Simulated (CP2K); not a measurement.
# Si2H2Cl2OF (SMILES F[Si](Cl)(Cl)O[SiH2]) at GFN2-xTB

What is the energy difference between two shapes of Si2H2Cl2OF at GFN2-xTB? 

Program for the calculation: CP2K 2026.2.

### 1 The molecule

Si2H2Cl2OF has 8 atoms, charge 0, and is taken as a doublet. SMILES: `F[Si](Cl)(Cl)O[SiH2]`. The shape comes from a force field and isn't a relaxed structure. This is one conformer, not always the lowest.

Bond lengths: F1–Si2 1.533 Å, Si2–Cl3 2.047 Å, Si2–Cl4 2.115 Å, Si2–O5 1.628 Å, O5–Si6 1.678 Å, Si6–H7 1.491 Å, Si6–H8 1.513 Å. Angles: F1–Si2–Cl3 110.8°, F1–Si2–Cl4 110.7°, F1–Si2–O5 110.7°, Cl3–Si2–Cl4 108.3°, Cl3–Si2–O5 107.8°, Cl4–Si2–O5 108.4°, Si2–O5–Si6 137.5°, O5–Si6–H7 108.2°, O5–Si6–H8 108.4°, H7–Si6–H8 108.0°.

### 2 A single-point energy at GFN2-xTB

gas.inp

```
&FORCE_EVAL
    METHOD Quickstep
    &DFT
        MULTIPLICITY 2
        UKS T
        &QS
            METHOD XTB
            EPS_DEFAULT 1.0E-10
            &XTB
                GFN_TYPE TBLITE
                &TBLITE
                    METHOD GFN2
                &END TBLITE
                CHECK_ATOMIC_CHARGES F
            &END XTB
        &END QS
        &POISSON
            PERIODIC NONE
            POISSON_SOLVER ANALYTIC
        &END POISSON
        &SCF
            SCF_GUESS ATOMIC
            EPS_SCF 1.0E-06
            MAX_SCF 150
            ADDED_MOS 4
            &DIAGONALIZATION
                ALGORITHM STANDARD
            &END DIAGONALIZATION
            &MIXING
                METHOD DIRECT_P_MIXING
                ALPHA 0.4
            &END MIXING
        &END SCF
        &PRINT
            &MOMENTS
                PERIODIC F
                REFERENCE COM
                MAX_MOMENT 1
            &END MOMENTS
            &MO ON
                ENERGIES T
                OCCUPATION_NUMBERS T
                NDIGITS 6
                &EACH
                    QS_SCF 0
                &END EACH
                ADD_LAST NUMERIC
            &END MO
            &HIRSHFELD OFF
            &END HIRSHFELD
        &END PRINT
    &END DFT
    &SUBSYS
        &CELL
            ABC 12.9 13.2 15.1
            PERIODIC NONE
        &END CELL
        &COORD
            UNIT bohr
            F     -1.4743643     1.9158043    -3.3699486
            Si     0.0030236    -0.3770004    -2.3923933
            Cl    -1.0340581    -3.5878340    -4.2824973
            Cl     3.9319531     0.1585480    -2.8907141
            O     -0.5423514    -0.8286449     0.6014998
            Si    -0.9214305     0.9439182     3.2023299
            H     -1.2623371    -0.7819687     5.4023490
            H      1.4736084     2.4490851     3.6241168
        &END COORD
        &TOPOLOGY
            &CENTER_COORDINATES
            &END CENTER_COORDINATES
        &END TOPOLOGY
    &END SUBSYS
&END FORCE_EVAL

&GLOBAL
    PROJECT gas
    RUN_TYPE ENERGY
    PRINT_LEVEL MEDIUM
&END GLOBAL
```

Command:

```sh
$ OMP_NUM_THREADS=1 cp2k.psmp -i gas.inp -o gas.out
```

The program printed:

```text
CP2K| version string:                                       CP2K version 2026.2
 CP2K| Input file name                                                   gas.inp

 GLOBAL| Basis set file name                                           BASIS_SET
 GLOBAL| Potential file name                                           POTENTIAL
 GLOBAL| Coordinate file name                                      __STD_INPUT__
 GLOBAL| Method name                                                        CP2K
 GLOBAL| Project name                                                        gas
 GLOBAL| Run type                                                         ENERGY
 GLOBAL| FFT library                                                       FFTW3
 GLOBAL| Diagonalization library                                       ScaLAPACK
 GLOBAL| Global print level                                               MEDIUM
 GLOBAL| Total number of message passing processes                             1
 GLOBAL| Number of threads for this process                                    1
 GLOBAL| CPU model name           Intel(R) Xeon(R) Platinum 8259CL CPU @ 2.50GHz

 CELL| Volume [angstrom^3]:                                          2571.228000
 CELL| Vector a [angstrom]:      12.900     0.000     0.000   |a| =    12.900000
 CELL| Vector b [angstrom]:       0.000    13.200     0.000   |b| =    13.200000
 CELL| Vector c [angstrom]:       0.000     0.000    15.100   |c| =    15.100000
 CELL| Angle (b,c), alpha [degree]:                                    90.000000
 CELL| Angle (a,c), beta  [degree]:                                    90.000000
 CELL| Angle (a,b), gamma [degree]:                                    90.000000
 CELL| Numerically orthorhombic:                                             YES
 CELL| Periodicity                                                          NONE

 GENERATE|  Preliminary Number of Bonds generated:                             0
 GENERATE|  Achieved consistency in connectivity generation.

                  #####   #####        #     #   #     #       #
                 #     # #     #      #    ##### #     #   # #####  ####
                 #     # #           #       #   ###   #       #   #    #
                 #     #  #####     #        #   #  #  #   #   #   ######
                 #   # #       #   #         #   #   # #   #   #   #
                 #    #  #     #  #          #   #  #  # # #   #    #   #
                  #### #  #####  #           #   ###   ##  #   #     ###

                                   GFN2-xTB
                                 Version 0.0

 xTB| Parameter file                                             xTB1_parameters
 xTB| Basis expansion STO-NG                                                   6
 xTB| Basis expansion STO-NG for Hydrogen                                      4
 xTB| Repulsive pair potential accuracy                               0.1000E-09
 xTB| Repulsive enhancement factor                                      0.000000
 xTB| Halogen interaction potential                                            T
 xTB| Halogen interaction potential cutoff radius                         20.000
 xTB| Nonbonded interactions                                                   F
 xTB| vdW potential type:                                              DFTD3(BJ)
 xTB| D3 Dispersion: Parameter                                         dftd3.dat
 xTB| Huckel constants ks kp kd                        1.850     2.250     2.000
 xTB| Huckel constants ksp k2sh                                  2.080     2.850
 xTB| Mataga-Nishimoto exponent                                            2.000
 xTB| Repulsion potential exponent                                         1.500
 xTB| Coordination number scaling kcn(s) kcn(p) kc     0.006    -0.003    -0.005
 xTB| Electronegativity scaling                                           -0.007
 xTB| Halogen potential scaling kxr kx2                          1.300     0.440
 xTB| SCC mixer:                                                       AUTO
 xTB| tblite accuracy:                                                 1.000E+00
 xTB| tblite SCC mixer damping:                                            0.400
 xTB| tblite SCC mixer iterations:                                           250
 xTB| tblite SCC mixer memory:                                               250
 xTB| tblite SCC mixer solver:                                         GVD
 xTB| tblite SCC mixer omega0:                                         1.000E-02
 xTB| tblite SCC mixer min weight:                                     1.000E+00
 xTB| tblite SCC mixer max weight:                                     1.000E+05
 xTB| tblite SCC mixer weight factor:                                  1.000E-02

 ATOMIC KIND INFORMATION

  1. Atomic kind: F                                     Number of atoms:       1

     Orbital Basis Set                                                 F _STO-4G

       Number of orbital shell sets:                                           2
       Number of orbital shells:                                               2
       Number of primitive Cartesian functions:                                8
       Number of Cartesian basis functions:                                    4
       Number of spherical basis functions:                                    4
       Norm type:                                                              3

     AE Potential information for                                       Fluorine
       Gaussian exponent of the core charge distribution:               3.858025
       Electronic configuration (s p d ...):                       2   5   0   0

[... 134 lines left out ...]
 Number of orbital functions:                                                 46
 Number of independent orbital functions:                                     46

 SCF WAVEFUNCTION OPTIMIZATION

  Step     Update method      Time    Convergence         Total energy    Change
  ------------------------------------------------------------------------------
     1 TBLite/Diag 0.40E+00    0.0     0.69931123       -15.8072596999 -1.58E+01
     2 TBLite/Diag 0.40E+00    0.0     0.82962087       -20.1892458450 -4.38E+00
     3 TBLite/Diag 0.40E+00    0.0     0.22450617       -22.1360623184 -1.95E+00
     4 TBLite/Diag 0.40E+00    0.0     0.11005572       -22.4897572465 -3.54E-01
     5 TBLite/Diag 0.40E+00    0.0     0.03161580       -22.5384066481 -4.86E-02
     6 TBLite/Diag 0.40E+00    0.0     0.00185342       -22.5367596936  1.65E-03
     7 TBLite/Diag 0.40E+00    0.0     0.03167351       -22.5565506595 -1.98E-02
     8 TBLite/Diag 0.40E+00    0.0     0.00126195       -22.5564694657  8.12E-05
     9 TBLite/Diag 0.40E+00    0.0     0.00632548       -22.5564418457  2.76E-05
    10 TBLite/Diag 0.40E+00    0.0     0.00385934       -22.5566581276 -2.16E-04
    11 TBLite/Diag 0.40E+00    0.0     0.00130541       -22.5566173716  4.08E-05
    12 TBLite/Diag 0.40E+00    0.0     0.00102156       -22.5566590946 -4.17E-05
    13 TBLite/Diag 0.40E+00    0.0     0.00040272       -22.5566637274 -4.63E-06
    14 TBLite/Diag 0.40E+00    0.0     0.00015984       -22.5566639428 -2.15E-07
    15 TBLite/Diag 0.40E+00    0.0     0.00007071       -22.5566638492  9.36E-08
    16 TBLite/Diag 0.40E+00    0.0     0.00012928       -22.5566639171 -6.79E-08
    17 TBLite/Diag 0.40E+00    0.0     0.00003583       -22.5566639683 -5.11E-08
    18 TBLite/Diag 0.40E+00    0.0     0.00002380       -22.5566639806 -1.23E-08
    19 TBLite/Diag 0.40E+00    0.0     0.00000404       -22.5566639807 -8.34E-11
    20 TBLite/Diag 0.40E+00    0.0     0.00000364       -22.5566639805  1.16E-10
    21 TBLite/Diag 0.40E+00    0.0     0.00000269       -22.5566639807 -1.31E-10
    22 TBLite/Diag 0.40E+00    0.0     0.00000039       -22.5566639807 -2.50E-12

  *** SCF run converged in    22 steps ***

  Core Hamiltonian energy:                                    -22.66598569412325
  Repulsive potential energy:                                   0.06630349573533
  Electrostatic energy:                                         0.05766617734261
  Self-consistent dispersion energy:                           -0.00822885878960
  Non-self consistent dispersion energy:                        0.00000975978882
  Correction for halogen bonding:                               0.00000000000000
  Electronic entropic energy:                                  -0.00000012457260
  Fermi energy:                                                -0.31469389995083

  Total energy:                                               -22.55666398067524
  Total energy (extrapolated to T->0):                        -22.55666391838895

 MULLIKEN POPULATION ANALYSIS

 # Atom  Element  Kind  Atomic population (alpha,beta)   Net charge  Spin moment
      1   F          1           3.597644     3.597307    -0.194951     0.000337
      2   Si         2           1.667664     1.666808     0.665528     0.000855
      6   Si         2           2.250412     1.298421     0.451167     0.951991
[... 4 lines of this table left out ...]
      8   H          5           0.535738     0.518409    -0.054147     0.017328
 # Total charge and spin        18.999995    18.000005    -0.000000

 TB_DIPOLE| Dipole type                                             non-periodic
 TB_DIPOLE| Ref. Point [Bohr]      11.20657253      12.54893352      12.02023053
 TB_DIPOLE| Moment [a.u.]          -0.63026326       0.65520268       1.25461022
 TB_DIPOLE| Moment [Debye]         -1.60196928       1.66535894       3.18890079
 TB_DIPOLE| Derivative [a.u.]       0.00000000       0.00000000       0.00000000

 MO| ALPHA EIGENVALUES AND OCCUPATION NUMBERS
 MO|
 MO|  Index      Eigenvalue [a.u.]        Eigenvalue [eV]             Occupation
 MO|      1              -1.070425             -29.127752               1.000000
 MO|      2              -1.053663             -28.671626               1.000000
 MO|      3              -0.901572             -24.533010               1.000000
[... 42 lines of this table left out ...]
 MO|     46               1.071318              29.152058               0.000000
 MO| Sum:                                                              18.999995
 MO| E(Fermi):           -0.314694 a.u.         -8.563257 eV

 MO| BETA EIGENVALUES AND OCCUPATION NUMBERS
 MO|
 MO|  Index      Eigenvalue [a.u.]        Eigenvalue [eV]             Occupation
 MO|      1              -1.070449             -29.128399               1.000000
 MO|      2              -1.053653             -28.671354               1.000000
 MO|      3              -0.901552             -24.532467               1.000000
[... 18 lines of this table left out ...]
 MO|     22              -0.177018              -4.816898               0.000000
 MO| Sum:                                                              18.000005
 MO| E(Fermi):           -0.314694 a.u.         -8.563257 eV

 ENERGY| Total FORCE_EVAL ( QS ) energy [hartree]            -22.556663980675243

 MEMORY| Estimated peak process memory [MiB]                                 189

 -------------------------------------------------------------------------------
 ----                             MULTIGRID INFO                            ----
 -------------------------------------------------------------------------------
 total grid count     :          1722              cutoff [a.u.]            1.00

 -------------------------------------------------------------------------------
 -                                                                             -
 -                                T I M I N G                                  -
 -                                                                             -
 -------------------------------------------------------------------------------
 SUBROUTINE                       CALLS  ASD         SELF TIME        TOTAL TIME
                                MAXIMUM       AVERAGE  MAXIMUM  AVERAGE  MAXIMUM
 CP2K                                 1  1.0    0.005    0.005    0.162    0.162
 qs_energies                          1  2.0    0.000    0.000    0.147    0.147
 scf_env_do_scf                       1  3.0    0.000    0.000    0.139    0.139
 scf_env_do_scf_inner_loop           22  4.0    0.011    0.011    0.139    0.139
 qs_scf_new_mos                      22  5.0    0.001    0.001    0.106    0.106
 calculate_dm_sparse                 46  6.0    0.000    0.000    0.048    0.048
 cp_dbcsr_plus_fm_fm_t               46  7.0    0.001    0.001    0.047    0.047
 dbcsr_multiply_generic              46  8.0    0.002    0.002    0.034    0.034
 eigensolver                         45  6.0    0.002    0.002    0.028    0.028
 copy_dbcsr_to_fm                    88  6.5    0.001    0.001    0.024    0.024
 cp_fm_syevd                         45  7.0    0.000    0.000    0.021    0.021
 dbcsr_complete_redistribute        179  8.2    0.009    0.009    0.021    0.021
 make_m2s                            92  9.0    0.001    0.001    0.019    0.019
 qs_diis_b_step                      21  6.0    0.001    0.001    0.018    0.018
 qs_ks_update_qs_env                 22  5.0    0.000    0.000    0.016    0.016
 -------------------------------------------------------------------------------

 -------------------------------------------------------------------------------
```

Wall time 1.2 s (1 thread of Intel Xeon Platinum 8259CL at 2.50GHz (Skylake/Cascade Lake), shared host); peak memory 0.19 GiB.

[end of part 1 of 2]
